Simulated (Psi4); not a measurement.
**B3LYP/3-21G (sweep point 2) run of BCl2F (dichlorofluoroborane)**

What is the energy change on altering one bond length of BCl2F (dichlorofluoroborane) at B3LYP/3-21G (sweep point 2)? 

Program for the calculation: Psi4 1.11.

## (1) The structure to begin with

The species is BCl2F (4 atoms), meant as a singlet with charge 0. SMILES: `FB(Cl)Cl`. The coordinates come from a PBE0-D4/def2-TZVP relaxation.

Bond lengths: F1–B2 1.310 Å, B2–Cl3 1.739 Å, B2–Cl4 1.739 Å. Angles: F1–B2–Cl3 119.3°, F1–B2–Cl4 119.3°, Cl3–B2–Cl4 121.5°.

## (2) The energy at B3LYP/3-21G (sweep point 2)

File calc.in:

```
memory 1600 MB

molecule mol {
  0 1
  F      0.114370    -1.165320    -0.781190
  B      0.007910    -0.080610    -0.054040
  Cl    -1.549540     0.373780     0.571420
  Cl     1.427260     0.872140     0.263810
  symmetry c1
}

set {
  puream               true
  scf_type             pk
  dft_radial_points    99
  dft_spherical_points 590
}

energy("b3lyp/3-21G")
```

Started as:

```bash
$ psi4 -n 1 calc.in calc.out
```

calc.out:

```text
[...]
  Running in c1 symmetry.
[...]
  Nuclear repulsion =  181.669072785720459
[...]
  Multiplicity = 1
[...]
  Nalpha       = 24
  Nbeta        = 24
[...]
    Number of basis functions: 44
[...]
   @RKS iter   1: -1040.09245564709272   -4.90445e-02   7.49356e-03 ADIIS/DIIS
[...]
   @RKS iter   7: -1040.13832150225835   -1.05297e-08   4.12771e-07 DIIS
[...]
    Orbital Energies [Eh]
    ---------------------
    Doubly Occupied:
       1A   -100.850353     2A   -100.850109     3A    -24.640775
       4A     -9.423294     5A     -9.422417     6A     -7.193043
       7A     -7.192905     8A     -7.185645     9A     -7.185619
      10A     -7.183720    11A     -7.183558    12A     -6.895221
      13A     -1.274299    14A     -0.906305    15A     -0.872624
      16A     -0.587313    17A     -0.523000    18A     -0.509335
      19A     -0.505205    20A     -0.411774    21A     -0.388619
      22A     -0.374814    23A     -0.357379    24A     -0.341068
[...]
  @RKS Final Energy: -1040.13832150225835
   => Energetics <=
    Nuclear Repulsion Energy =            181.6690727857204593
    One-Electron Energy =               -1798.3913226727604524
    Two-Electron Energy =                 633.7630088117556397
    DFT Exchange-Correlation Energy =     -57.1790804269739041
    Empirical Dispersion Energy =           0.0000000000000000
    VV10 Nonlocal Energy =                  0.0000000000000000
    Total Energy =                      -1040.1383215022583499
[...]
 Multipole Moments:
 ------------------------------------------------------------------------------------
     Multipole            Electronic (a.u.)      Nuclear  (a.u.)        Total (a.u.)
 ------------------------------------------------------------------------------------
 L = 1.  Multiply by 2.5417464519 to convert [e a0] to [Debye]
 Dipole X            :          0.0890542           -0.0786930            0.0103612
 Dipole Y            :         -0.9074017            0.8018151           -0.1055865
 Dipole Z            :         -0.6082998            0.5375133           -0.0707865
 Magnitude           :                                                    0.1275406
[...]
```

Run time: 5.1 s. Hardware: 1 thread of Intel Xeon at 2.70GHz, shared host; peak memory 0.42 GiB.

## (3) The distorted shape, same level

File bcl2f.inp:

```
memory 1600 mb

molecule molecule1 {
  F     -0.595344    -1.641721    -0.940124
  B     -0.701804    -0.557011    -0.212974
  Cl    -2.259254    -0.102621     0.412486
  Cl     1.427260     0.872140     0.263810
  symmetry c1
}

set globals {
  basis 3-21G
  puream true
  scf_type pk
  dft_radial_points 99
  dft_spherical_points 590
}

energy_value, wavefunction = energy("b3lyp", return_wfn=True)
```

Started as:

```bash
$ psi4 bcl2f.inp bcl2f.out -n 1
```

bcl2f.out:

```text
[...]
  Running in c1 symmetry.
[...]
  Nuclear repulsion =  155.548784422842260
[...]
  Multiplicity = 1
[...]
  Nalpha       = 24
  Nbeta        = 24
[...]
    Number of basis functions: 44
[...]
   @RKS iter   1: -1039.93392249441035   -3.10411e-01   9.52952e-03 ADIIS/DIIS
[...]
   @RKS iter   9: -1040.05369754774392   -7.82627e-08   4.31291e-07 DIIS
[...]
    Orbital Energies [Eh]
    ---------------------
    Doubly Occupied:
       1A   -100.894277     2A   -100.804542     3A    -24.690256
       4A     -9.466212     5A     -9.366628     6A     -7.236802
       7A     -7.228761     8A     -7.226929     9A     -7.140655
      10A     -7.129834    11A     -7.129516    12A     -6.957093
      13A     -1.317642    14A     -0.928268    15A     -0.765640
      16A     -0.626383    17A     -0.552205    18A     -0.542512
      19A     -0.506693    20A     -0.409724    21A     -0.401718
      22A     -0.337717    23A     -0.295683    24A     -0.294365
[...]
  @RKS Final Energy: -1040.05369754774392
   => Energetics <=
    Nuclear Repulsion Energy =            155.5487844228422603
    One-Electron Energy =               -1746.0915109117290740
    Two-Electron Energy =                 607.5279479726203817
    DFT Exchange-Correlation Energy =     -57.0389190314776044
    Empirical Dispersion Energy =           0.0000000000000000
    VV10 Nonlocal Energy =                  0.0000000000000000
    Total Energy =                      -1040.0536975477439228
[...]
 Multipole Moments:
 ------------------------------------------------------------------------------------
     Multipole            Electronic (a.u.)      Nuclear  (a.u.)        Total (a.u.)
 ------------------------------------------------------------------------------------
 L = 1.  Multiply by 2.5417464519 to convert [e a0] to [Debye]
 Dipole X            :         -1.3040376            0.1972966           -1.1067410
 Dipole Y            :         -1.7348213            0.9870752           -0.7477461
 Dipole Z            :         -0.8503079            0.5993187           -0.2509893
 Magnitude           :                                                    1.3590421
[...]
```

Wall time 6 s (1 thread of Intel Xeon at 2.70GHz, shared host); peak memory 0.41 GiB.

## (4) What came out

Level: B3LYP/3-21G (sweep point 2).

```
                                                          quantity           value
                                         first shape: total energy  -1040.13832 Eh
                                        first shape: dipole moment          0.32 D
                                          first shape: HOMO energy        -9.28 eV
                                          first shape: LUMO energy        -1.25 eV
                                        first shape: HOMO–LUMO gap         8.03 eV
                                     distorted shape: total energy  -1040.05370 Eh
                                    distorted shape: dipole moment          3.45 D
                                      distorted shape: HOMO energy        -8.01 eV
                                      distorted shape: LUMO energy        -3.92 eV
                                    distorted shape: HOMO–LUMO gap         4.09 eV
energy change with the B2–Cl4 bond stretched from 1.739 to 2.608 Å        2.303 eV
```

What this shows: With the B2–Cl4 bond stretched from 1.739 to 2.608 Å the energy rises by 2.30 eV (53 kcal/mol). The first shape isn't relaxed at this level, so the change isn't measured from a minimum.
